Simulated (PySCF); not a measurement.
# C₅H₈Si: core binding energies at several levels of theory

Aim: compute the core binding energies of C₅H₈Si (`CC1=CC=C[SiH2]1`) at several levels, and see how far they spread and what each costs.

Programs: PySCF 2.14.0, with density-fitted response routines of our own. Each step states its level of theory. These are calculated values for one molecule in the gas phase, unless marked as measured. Atoms are numbered from 0 throughout.

### 1 Starting geometry

14 atoms, charge 0, multiplicity 1; geometry from: GFN2-xTB. The atoms were then displaced at random by about 0.01 Å, so the start is not that level's minimum.

Bonds of the start (Å): C0–C1 1.52, C1–C2 1.35, C2–C3 1.40, C3–C4 1.34, C4–Si5 1.89, Si5–C1 1.90, C0–H6 1.10, C0–H7 1.11, C0–H8 1.06, C2–H9 1.09, C3–H10 1.12, C4–H11 1.07, Si5–H12 1.47, Si5–H13 1.47.

### 2 Optimising the geometry at PBE0-D3(BJ)/def2-SVP

Job settings and geometry (Å):

```
{"job": {"xc": "PBE0", "basis": "def2-SVP", "d3": "d3bj", "grid": 1, "shake": 0.01, "kind": "geom"}, "charge": 0, "multiplicity": 1}
C      2.102170    -0.291240     0.064470
C      0.592390    -0.148610     0.025670
C     -0.273780    -1.167240     0.193300
C     -1.638530    -0.845280     0.132470
C     -1.990260     0.426770    -0.102490
Si    -0.409040     1.445230    -0.261300
H      2.504980     0.368620     0.842900
H      2.523740     0.070480    -0.891750
H      2.391940    -1.287770     0.263610
H      0.056800    -2.187060     0.394120
H     -2.408330    -1.639630     0.279030
H     -3.000980     0.775980    -0.152800
H     -0.226850     2.025160    -1.599400
H     -0.231420     2.439510     0.804420
```

Launch:

```sh
OMP_NUM_THREADS=1 python probes_run.py task.json out
```

The driver reads the jobs from task.json and runs them one after another.

The log of the run:

```text
step   0  E = -484.21206362  max force = 0.060775
step   1  E = -484.22022946  max force = 0.012143
step   2  E = -484.22090110  max force = 0.004284
step   3  E = -484.22087905  max force = 0.004302
step   4  E = -484.22103363  max force = 0.000977
step   5  E = -484.22106438  max force = 0.000664
step   6  E = -484.22110263  max force = 0.000600
step   7  E = -484.22111354  max force = 0.000268
optimisation converged
```

Run time: 85 s. Hardware: 1 thread of Arm Neoverse V1, shared host; peak memory 0.5 GiB.

Along the way:

| step | energy from step 0 (eV) | largest force component (eV/Å) |
| --- | --- | --- |
| 0 | 0.0000 | 3.1252 |
| 1 | -0.2222 | 0.6244 |
| 2 | -0.2405 | 0.2203 |
| 3 | -0.2399 | 0.2212 |
| 4 | -0.2441 | 0.0502 |
| 5 | -0.2449 | 0.0341 |
| 6 | -0.2460 | 0.0309 |
| 7 | -0.2463 | 0.0138 |

Close pairs (by a distance rule), those that changed most:

| bond | before (Å) | after (Å) | change (Å) |
| --- | --- | --- | --- |
| C2–C3 | 1.404 | 1.477 | +0.074 |
| C0–H8 | 1.057 | 1.102 | +0.045 |
| Si5–H13 | 1.468 | 1.497 | +0.028 |
| Si5–H12 | 1.470 | 1.497 | +0.027 |
| C0–C1 | 1.517 | 1.491 | -0.026 |
| C4–H11 | 1.071 | 1.091 | +0.021 |
| C3–H10 | 1.116 | 1.096 | -0.020 |
| C4–Si5 | 1.888 | 1.869 | -0.019 |

The final coordinates are the input of the step that follows.

| at the end point | value |
| --- | --- |
| rotational constants (GHz, main isotopes) | 4.804, 2.758, 1.809 |
| dipole moment (D) | 0.60 |

### 3 Core holes by ΔSCF: SCAN, X2C

Job settings and geometry (Å):

```
{"job": {"kind": "xps"}, "charge": 0, "multiplicity": 1}
C      2.470115    -0.733640     0.788867
C      0.986027    -0.597099     0.816703
C      0.119646    -1.561009     1.203736
C     -1.322291    -1.240956     1.174003
C     -1.679543    -0.004717     0.763413
Si    -0.088013     0.885766     0.355379
H      2.950452    -0.014245     1.473644
H      2.876080    -0.521206    -0.214209
H      2.793487    -1.745717     1.079747
H      0.450855    -2.553635     1.533953
H     -2.047792    -2.002858     1.482240
H     -2.720403     0.319269     0.710860
H      0.044294     1.282474    -1.081646
H      0.180487     2.095608     1.194492
```

Method: delta-SCF UKS SCAN, pcX-2 on the ionised atom, pcseg-1 elsewhere, spin-free X2C.

The log of the run:

```text
ground state, core basis on atom 0 (C), 159 functions
  cycle   1  E = -485.21113644  |g| = 5.07e-01
  cycle   2  E = -485.15017230  |g| = 6.75e-01
  cycle   3  E = -485.28285321  |g| = 6.54e-02
  cycle   4  E = -485.28323823  |g| = 5.60e-02
  cycle   5  E = -485.28404144  |g| = 1.55e-02
  cycle   6  E = -485.28411130  |g| = 5.29e-03
  cycle   7  E = -485.28411736  |g| = 1.62e-03
  cycle   8  E = -485.28411861  |g| = 1.20e-03
  cycle   9  E = -485.28411859  |g| = 1.01e-04
  E(ground) = -485.32499171 Eh
hole in C 1s of atom 0
  cycle   1  E = -474.03666874  |g| = 1.50e+00
  cycle   2  E = -473.29829834  |g| = 1.82e+00
  cycle   3  E = -474.45800019  |g| = 5.04e-01
  cycle   4  E = -474.48028493  |g| = 4.46e-01
  cycle   5  E = -474.59823135  |g| = 6.32e-02
  cycle   6  E = -474.59869673  |g| = 4.99e-02
  cycle   7  E = -474.60005682  |g| = 1.73e-02
  cycle   8  E = -474.60020770  |g| = 7.49e-03
  cycle   9  E = -474.60025007  |g| = 2.29e-03
  cycle  10  E = -474.60026522  |g| = 2.01e-03
  cycle  11  E = -474.60028172  |g| = 1.95e-03
  cycle  12  E = -474.60028698  |g| = 1.97e-03
  cycle  13  E = -474.60025908  |g| = 1.81e-03
  cycle  14  E = -474.60022040  |g| = 1.56e-03
  cycle  15  E = -474.60020557  |g| = 1.10e-03
  cycle  16  E = -474.60019850  |g| = 9.58e-04
  cycle  17  E = -474.60019665  |g| = 5.23e-04
  cycle  18  E = -474.60019687  |g| = 3.43e-04
  E(ion) = -474.64008520 Eh   <S^2> = 0.7727   hole on atom = 1.000   binding energy = 290.751 eV
ground state, core basis on atom 1 (C), 159 functions
  cycle   1  E = -485.28705526  |g| = 5.93e-02
  cycle   2  E = -485.28690024  |g| = 3.30e-02
  cycle   3  E = -485.28676811  |g| = 3.87e-02
  cycle   4  E = -485.28713824  |g| = 1.05e-02
  cycle   5  E = -485.28717274  |g| = 9.76e-04
  cycle   6  E = -485.28717110  |g| = 4.80e-04
  E(ground) = -485.32855997 Eh
hole in C 1s of atom 1
  cycle   1  E = -474.04004785  |g| = 1.52e+00
  cycle   2  E = -472.57588317  |g| = 2.22e+00
  cycle   3  E = -474.45008876  |g| = 5.79e-01
  cycle   4  E = -474.48879152  |g| = 4.75e-01
  cycle   5  E = -474.63013766  |g| = 1.53e-01
  cycle   6  E = -474.64064413  |g| = 6.64e-02
  cycle   7  E = -474.64319663  |g| = 1.77e-02
  cycle   8  E = -474.64352232  |g| = 9.60e-03
  cycle   9  E = -474.64366662  |g| = 7.21e-03
  cycle  10  E = -474.64386132  |g| = 6.89e-03
  cycle  11  E = -474.64405455  |g| = 4.74e-03
  cycle  12  E = -474.64417883  |g| = 3.09e-03
  cycle  13  E = -474.64418729  |g| = 1.50e-03
  cycle  14  E = -474.64418847  |g| = 6.56e-04
  cycle  15  E = -474.64419061  |g| = 2.81e-04
  E(ion) = -474.68423337 Eh   <S^2> = 0.8855   hole on atom = 1.000   binding energy = 289.647 eV
ground state, core basis on atom 2 (C), 159 functions
  cycle   1  E = -485.28627328  |g| = 5.99e-02
  cycle   2  E = -485.28576925  |g| = 4.93e-02
  cycle   3  E = -485.28579987  |g| = 4.69e-02
  cycle   4  E = -485.28639939  |g| = 8.60e-03
  cycle   5  E = -485.28641955  |g| = 1.03e-03
  cycle   6  E = -485.28642061  |g| = 5.66e-04
  cycle   7  E = -485.28641994  |g| = 1.27e-04
  E(ground) = -485.32789195 Eh
hole in C 1s of atom 2
  cycle   1  E = -474.03349865  |g| = 1.52e+00
  cycle   2  E = -472.77096055  |g| = 2.12e+00
  cycle   3  E = -474.46287639  |g| = 5.25e-01
  cycle   4  E = -474.49898727  |g| = 4.50e-01
  cycle   5  E = -474.61620721  |g| = 1.19e-01
  cycle   6  E = -474.62239253  |g| = 4.32e-02
  cycle   7  E = -474.62342699  |g| = 1.78e-02
  cycle   8  E = -474.62368138  |g| = 9.70e-03
  cycle   9  E = -474.62379626  |g| = 5.89e-03
  cycle  10  E = -474.62392797  |g| = 5.33e-03
  cycle  11  E = -474.62405892  |g| = 4.54e-03
  cycle  12  E = -474.62421384  |g| = 3.27e-03
  cycle  13  E = -474.62427032  |g| = 2.14e-03
  cycle  14  E = -474.62429534  |g| = 1.24e-03
  cycle  15  E = -474.62430047  |g| = 5.89e-04
  cycle  16  E = -474.62430119  |g| = 6.91e-04
  cycle  17  E = -474.62430153  |g| = 2.70e-04
  E(ion) = -474.66429607 Eh   <S^2> = 0.8739   hole on atom = 1.000   binding energy = 290.171 eV
ground state, core basis on atom 3 (C), 159 functions
  cycle   1  E = -485.28661981  |g| = 6.00e-02
  cycle   2  E = -485.28616810  |g| = 4.71e-02
  cycle   3  E = -485.28616347  |g| = 4.54e-02
  cycle   4  E = -485.28673822  |g| = 1.08e-02
  cycle   5  E = -485.28677098  |g| = 6.13e-04
  cycle   6  E = -485.28677208  |g| = 1.83e-04
  E(ground) = -485.32795118 Eh
hole in C 1s of atom 3
  cycle   1  E = -474.02627145  |g| = 1.51e+00
  cycle   2  E = -472.59699982  |g| = 2.16e+00
  cycle   3  E = -474.42960601  |g| = 5.36e-01
  cycle   4  E = -474.46379640  |g| = 4.83e-01
  cycle   5  E = -474.59839329  |g| = 1.59e-01
  cycle   6  E = -474.60907483  |g| = 8.33e-02
  cycle   7  E = -474.61339714  |g| = 2.00e-02
  cycle   8  E = -474.61389516  |g| = 1.24e-02
  cycle   9  E = -474.61418293  |g| = 9.94e-03
  cycle  10  E = -474.61458593  |g| = 8.41e-03
  cycle  11  E = -474.61496541  |g| = 5.15e-03
  cycle  12  E = -474.61501924  |g| = 2.80e-03
  cycle  13  E = -474.61505387  |g| = 1.57e-03
  cycle  14  E = -474.61505818  |g| = 8.14e-04
  cycle  15  E = -474.61505851  |g| = 5.28e-04
  cycle  16  E = -474.61505843  |g| = 3.96e-04
  E(ion) = -474.65478866 Eh   <S^2> = 0.9422   hole on atom = 1.000   binding energy = 290.432 eV
ground state, core basis on atom 4 (C), 159 functions
  cycle   1  E = -485.28665414  |g| = 6.11e-02
  cycle   2  E = -485.28591690  |g| = 5.86e-02
  cycle   3  E = -485.28626205  |g| = 4.50e-02
  cycle   4  E = -485.28683011  |g| = 7.92e-03
  cycle   5  E = -485.28684687  |g| = 1.62e-03
  cycle   6  E = -485.28684869  |g| = 6.81e-04
  cycle   7  E = -485.28684852  |g| = 1.91e-04
  E(ground) = -485.32806827 Eh
hole in C 1s of atom 4
  cycle   1  E = -474.05258959  |g| = 1.51e+00
  cycle   2  E = -472.78795466  |g| = 2.08e+00
  cycle   3  E = -474.47265573  |g| = 5.53e-01
  cycle   4  E = -474.50107529  |g| = 4.85e-01
  cycle   5  E = -474.64625126  |g| = 1.18e-01
  cycle   6  E = -474.65220987  |g| = 5.20e-02
  cycle   7  E = -474.65368386  |g| = 1.46e-02
  cycle   8  E = -474.65383434  |g| = 6.23e-03
  cycle   9  E = -474.65387621  |g| = 3.41e-03
  cycle  10  E = -474.65390551  |g| = 2.20e-03
  cycle  11  E = -474.65392598  |g| = 1.46e-03
  cycle  12  E = -474.65393336  |g| = 1.29e-03
  cycle  13  E = -474.65393862  |g| = 5.99e-04
  cycle  14  E = -474.65394052  |g| = 2.25e-04
  E(ion) = -474.69457370 Eh   <S^2> = 0.8046   hole on atom = 1.000   binding energy = 289.352 eV
ground state, core basis on atom 5 (Si), 170 functions
  cycle   1  E = -485.37998007  |g| = 2.86e-01
  cycle   2  E = -485.37966842  |g| = 5.07e-02
  cycle   3  E = -485.37774531  |g| = 9.29e-02
  cycle   4  E = -485.38013713  |g| = 1.55e-02
  cycle   5  E = -485.38019241  |g| = 3.11e-03
  cycle   6  E = -485.38019403  |g| = 9.72e-04
  cycle   7  E = -485.38019512  |g| = 2.22e-04
  E(ground) = -485.37981296 Eh
hole in Si 1s of atom 5
  cycle   1  E = -416.46271903  |g| = 4.35e+00
  cycle   2  E = -416.42053201  |g| = 2.20e+00
  cycle   3  E = -416.85008507  |g| = 1.02e+00
  cycle   4  E = -417.30583504  |g| = 5.97e-01
  cycle   5  E = -417.50228874  |g| = 2.14e-01
  cycle   6  E = -417.52609193  |g| = 4.83e-02
  cycle   7  E = -417.52654552  |g| = 3.87e-02
  cycle   8  E = -417.52730004  |g| = 1.58e-02
  cycle   9  E = -417.52744181  |g| = 4.80e-03
  cycle  10  E = -417.52745545  |g| = 1.15e-03
  cycle  11  E = -417.52745620  |g| = 4.60e-04
  E(ion) = -417.53485925 Eh   <S^2> = 0.7524   hole on atom = 1.000   binding energy = 1846.155 eV
hole in Si 2p of atom 5
  cycle   1  E = -481.12167481  |g| = 1.24e+00
  cycle   2  E = -480.86252264  |g| = 1.20e+00
  cycle   3  E = -481.30354122  |g| = 4.83e-01
  cycle   4  E = -481.42287656  |g| = 2.27e-01
  cycle   5  E = -481.44942446  |g| = 6.45e-02
  cycle   6  E = -481.45152884  |g| = 2.03e-02
  cycle   7  E = -481.45172814  |g| = 8.74e-03
  cycle   8  E = -481.45174775  |g| = 6.42e-03
  cycle   9  E = -481.45177218  |g| = 1.08e-03
  cycle  10  E = -481.45177312  |g| = 3.98e-04
  E(ion) = -481.46244963 Eh   <S^2> = 0.7520   hole on atom = 1.002   binding energy = 106.597 eV
  2p3/2 = 106.384 eV   2p1/2 = 107.007 eV
```

It took 72 s on 1 thread of Arm Neoverse V1, shared host; peak memory 0.62 GiB.

The holes in one table. −ε is the ground-state orbital energy:

| hole | stands for | environment | ΔSCF (eV; 2p as the shell's mean) | −ε (eV) | ⟨S²⟩ |
| --- | --- | --- | --- | --- | --- |
| C1s on C0 | C0 | allylic methyl carbon | 290.75 | 273.7 | 0.773 |
| C1s on C1 | C1 | fully substituted alkene carbon | 289.65 (doubtful) | 273.7 | 0.885 |
| C1s on C2 | C2 | alkene CH | 290.17 (doubtful) | 273.8 | 0.874 |
| C1s on C3 | C3 | alkene CH | 290.43 (doubtful) | 274.1 | 0.942 |
| C1s on C4 | C4 | alkene CH | 289.35 | 273.3 | 0.805 |
| Si1s on Si5 | Si5 | silicon bonded to 2 C, 2 H, in a 5-membered ring | 1846.16 | 1793.1 | 0.752 |
| Si2p on Si5 | Si5 | silicon bonded to 2 C, 2 H, in a 5-membered ring | 106.59 | 96.0 | 0.752 |

Doubtful: the ion did not converge, its hole moved, or its ⟨S²⟩ is well above 0.75.

With the spin-orbit splitting: Si5 2p3/2 106.38, 2p1/2 107.01 eV. The table gives each 2p level as the mean over the whole 2p shell (two parts 2p3/2, one part 2p1/2), which differs a little from the single hole in the log.

### 4 X-ray photoelectron lines: B3LYP, X2C

Settings changed since step 3:

```diff
@@ -1,2 +1,2 @@
-{"job": {"kind": "xps"}, "charge": 0, "multiplicity": 1}
+{"job": {"kind": "xps", "xc": "B3LYP"}, "charge": 0, "multiplicity": 1}
 C      2.470115    -0.733640     0.788867
```

With the program's defaults for keys left out, this is: delta-SCF UKS B3LYP, pcX-2 on the ionised atom, pcseg-1 elsewhere, spin-free X2C.

The log of the run:

```text
ground state, core basis on atom 0 (C), 159 functions
  cycle   1  E = -485.37338733  |g| = 4.15e-01
  cycle   2  E = -485.35115346  |g| = 5.01e-01
  cycle   3  E = -485.42093335  |g| = 5.35e-02
  cycle   4  E = -485.42114439  |g| = 4.53e-02
  cycle   5  E = -485.42168290  |g| = 7.08e-03
  cycle   6  E = -485.42169615  |g| = 2.38e-03
  cycle   7  E = -485.42169809  |g| = 4.10e-04
  E(ground) = -485.42156482 Eh
hole in C 1s of atom 0
  cycle   1  E = -474.17808831  |g| = 1.51e+00
  cycle   2  E = -473.65341693  |g| = 1.72e+00
  cycle   3  E = -474.66774383  |g| = 3.61e-01
  cycle   4  E = -474.68638453  |g| = 2.93e-01
  cycle   5  E = -474.73284301  |g| = 3.01e-02
  cycle   6  E = -474.73318720  |g| = 1.40e-02
  cycle   7  E = -474.73329687  |g| = 3.75e-03
  cycle   8  E = -474.73330340  |g| = 2.60e-03
  cycle   9  E = -474.73330675  |g| = 6.83e-04
  cycle  10  E = -474.73330791  |g| = 2.86e-04
  E(ion) = -474.73317190 Eh   <S^2> = 0.7598   hole on atom = 1.000   binding energy = 290.846 eV
ground state, core basis on atom 1 (C), 159 functions
  cycle   1  E = -485.42409045  |g| = 4.31e-02
  cycle   2  E = -485.42394022  |g| = 2.89e-02
  cycle   3  E = -485.42396996  |g| = 2.69e-02
  cycle   4  E = -485.42415673  |g| = 4.01e-03
  cycle   5  E = -485.42416063  |g| = 2.23e-04
  E(ground) = -485.42419012 Eh
hole in C 1s of atom 1
  cycle   1  E = -474.18370675  |g| = 1.53e+00
  cycle   2  E = -473.01843307  |g| = 2.11e+00
  cycle   3  E = -474.66592811  |g| = 4.49e-01
  cycle   4  E = -474.70763382  |g| = 3.34e-01
  cycle   5  E = -474.77214457  |g| = 9.59e-02
  cycle   6  E = -474.77617856  |g| = 3.16e-02
  cycle   7  E = -474.77676105  |g| = 6.96e-03
  cycle   8  E = -474.77681366  |g| = 2.89e-03
  cycle   9  E = -474.77682808  |g| = 1.91e-03
  cycle  10  E = -474.77684572  |g| = 1.09e-03
  cycle  11  E = -474.77684800  |g| = 4.26e-04
  E(ion) = -474.77683619 Eh   <S^2> = 0.7808   hole on atom = 1.000   binding energy = 289.729 eV
ground state, core basis on atom 2 (C), 159 functions
  cycle   1  E = -485.42364914  |g| = 4.68e-02
  cycle   2  E = -485.42324392  |g| = 4.62e-02
  cycle   3  E = -485.42361694  |g| = 2.55e-02
  cycle   4  E = -485.42378871  |g| = 3.01e-03
  cycle   5  E = -485.42378947  |g| = 3.68e-04
  E(ground) = -485.42377201 Eh
hole in C 1s of atom 2
  cycle   1  E = -474.17504826  |g| = 1.52e+00
  cycle   2  E = -473.22727558  |g| = 1.99e+00
  cycle   3  E = -474.67010536  |g| = 4.06e-01
  cycle   4  E = -474.70355477  |g| = 3.11e-01
  cycle   5  E = -474.75358627  |g| = 6.46e-02
  cycle   6  E = -474.75543279  |g| = 1.71e-02
  cycle   7  E = -474.75560067  |g| = 6.40e-03
  cycle   8  E = -474.75563892  |g| = 3.46e-03
  cycle   9  E = -474.75565763  |g| = 1.58e-03
  cycle  10  E = -474.75567078  |g| = 9.29e-04
  cycle  11  E = -474.75567279  |g| = 3.93e-04
  E(ion) = -474.75564647 Eh   <S^2> = 0.7761   hole on atom = 1.000   binding energy = 290.294 eV
ground state, core basis on atom 3 (C), 159 functions
  cycle   1  E = -485.42392924  |g| = 4.35e-02
  cycle   2  E = -485.42386179  |g| = 2.31e-02
  cycle   3  E = -485.42388117  |g| = 2.11e-02
  cycle   4  E = -485.42398809  |g| = 5.21e-03
  cycle   5  E = -485.42399380  |g| = 1.87e-04
  E(ground) = -485.42386160 Eh
hole in C 1s of atom 3
  cycle   1  E = -474.16838943  |g| = 1.52e+00
  cycle   2  E = -473.16883687  |g| = 2.01e+00
  cycle   3  E = -474.65450114  |g| = 4.09e-01
  cycle   4  E = -474.69237970  |g| = 3.11e-01
  cycle   5  E = -474.74262099  |g| = 6.89e-02
  cycle   6  E = -474.74481373  |g| = 1.70e-02
  cycle   7  E = -474.74498532  |g| = 8.57e-03
  cycle   8  E = -474.74506806  |g| = 3.19e-03
  cycle   9  E = -474.74510839  |g| = 2.27e-03
  cycle  10  E = -474.74514221  |g| = 1.40e-03
  cycle  11  E = -474.74514879  |g| = 5.26e-04
  cycle  12  E = -474.74514924  |g| = 2.13e-04
  E(ion) = -474.74503264 Eh   <S^2> = 0.7902   hole on atom = 1.000   binding energy = 290.586 eV
ground state, core basis on atom 4 (C), 159 functions
  cycle   1  E = -485.42386457  |g| = 4.41e-02
  cycle   2  E = -485.42361271  |g| = 3.59e-02
  cycle   3  E = -485.42375927  |g| = 2.69e-02
  cycle   4  E = -485.42395349  |g| = 1.43e-03
  cycle   5  E = -485.42395080  |g| = 2.55e-04
  E(ground) = -485.42384540 Eh
hole in C 1s of atom 4
  cycle   1  E = -474.19403791  |g| = 1.52e+00
  cycle   2  E = -473.18514548  |g| = 2.00e+00
  cycle   3  E = -474.68030005  |g| = 4.36e-01
  cycle   4  E = -474.71184274  |g| = 3.53e-01
  cycle   5  E = -474.78341593  |g| = 7.88e-02
  cycle   6  E = -474.78601285  |g| = 2.89e-02
  cycle   7  E = -474.78647970  |g| = 6.00e-03
  cycle   8  E = -474.78650939  |g| = 2.41e-03
  cycle   9  E = -474.78651667  |g| = 1.26e-03
  cycle  10  E = -474.78652214  |g| = 4.40e-04
  E(ion) = -474.78644734 Eh   <S^2> = 0.7713   hole on atom = 1.000   binding energy = 289.458 eV
ground state, core basis on atom 5 (Si), 170 functions
  cycle   1  E = -485.48993541  |g| = 1.64e-01
  cycle   2  E = -485.48998452  |g| = 3.78e-02
  cycle   3  E = -485.48991043  |g| = 3.21e-02
  cycle   4  E = -485.49009839  |g| = 1.52e-02
  cycle   5  E = -485.49015846  |g| = 1.22e-03
  cycle   6  E = -485.49015981  |g| = 1.99e-04
  E(ground) = -485.49032308 Eh
hole in Si 1s of atom 5
  cycle   1  E = -416.61125062  |g| = 4.39e+00
  cycle   2  E = -416.82898100  |g| = 2.07e+00
  cycle   3  E = -417.35051292  |g| = 7.64e-01
  cycle   4  E = -417.57685538  |g| = 4.44e-01
  cycle   5  E = -417.68290997  |g| = 1.45e-01
  cycle   6  E = -417.69335682  |g| = 2.27e-02
  cycle   7  E = -417.69354980  |g| = 1.34e-02
  cycle   8  E = -417.69364166  |g| = 4.50e-03
  cycle   9  E = -417.69365174  |g| = 7.48e-04
  cycle  10  E = -417.69365263  |g| = 2.13e-04
  E(ion) = -417.69379868 Eh   <S^2> = 0.7518   hole on atom = 1.000   binding energy = 1844.837 eV
hole in Si 2p of atom 5
  cycle   1  E = -481.23956217  |g| = 1.23e+00
  cycle   2  E = -481.15281535  |g| = 1.07e+00
  cycle   3  E = -481.50781895  |g| = 3.27e-01
  cycle   4  E = -481.55895650  |g| = 1.59e-01
  cycle   5  E = -481.57173555  |g| = 4.29e-02
  cycle   6  E = -481.57264463  |g| = 1.07e-02
  cycle   7  E = -481.57270807  |g| = 2.35e-03
  cycle   8  E = -481.57271031  |g| = 1.63e-03
  cycle   9  E = -481.57271124  |g| = 3.54e-04
  E(ion) = -481.57285465 Eh   <S^2> = 0.7524   hole on atom = 1.002   binding energy = 106.600 eV
  2p3/2 = 106.391 eV   2p1/2 = 107.009 eV
```

Run time: 72 s. Hardware: 1 thread of Arm Neoverse V1, shared host; peak memory 0.74 GiB.

The holes in one table. −ε is the ground-state orbital energy:

| hole | stands for | environment | ΔSCF (eV; 2p as the shell's mean) | −ε (eV) | ⟨S²⟩ |
| --- | --- | --- | --- | --- | --- |
| C1s on C0 | C0 | allylic methyl carbon | 290.85 | 277.1 | 0.760 |
| C1s on C1 | C1 | fully substituted alkene carbon | 289.73 | 277.0 | 0.781 |
| C1s on C2 | C2 | alkene CH | 290.29 | 277.2 | 0.776 |
| C1s on C3 | C3 | alkene CH | 290.59 | 277.4 | 0.790 |
| C1s on C4 | C4 | alkene CH | 289.46 | 276.7 | 0.771 |
| Si1s on Si5 | Si5 | silicon bonded to 2 C, 2 H, in a 5-membered ring | 1844.84 | 1802.7 | 0.752 |
| Si2p on Si5 | Si5 | silicon bonded to 2 C, 2 H, in a 5-membered ring | 106.60 | 98.6 | 0.752 |

With the spin-orbit splitting: Si5 2p3/2 106.39, 2p1/2 107.01 eV. The table gives each 2p level as the mean over the whole 2p shell (two parts 2p3/2, one part 2p1/2), which differs a little from the single hole in the log.

[end of part 1 of 4]
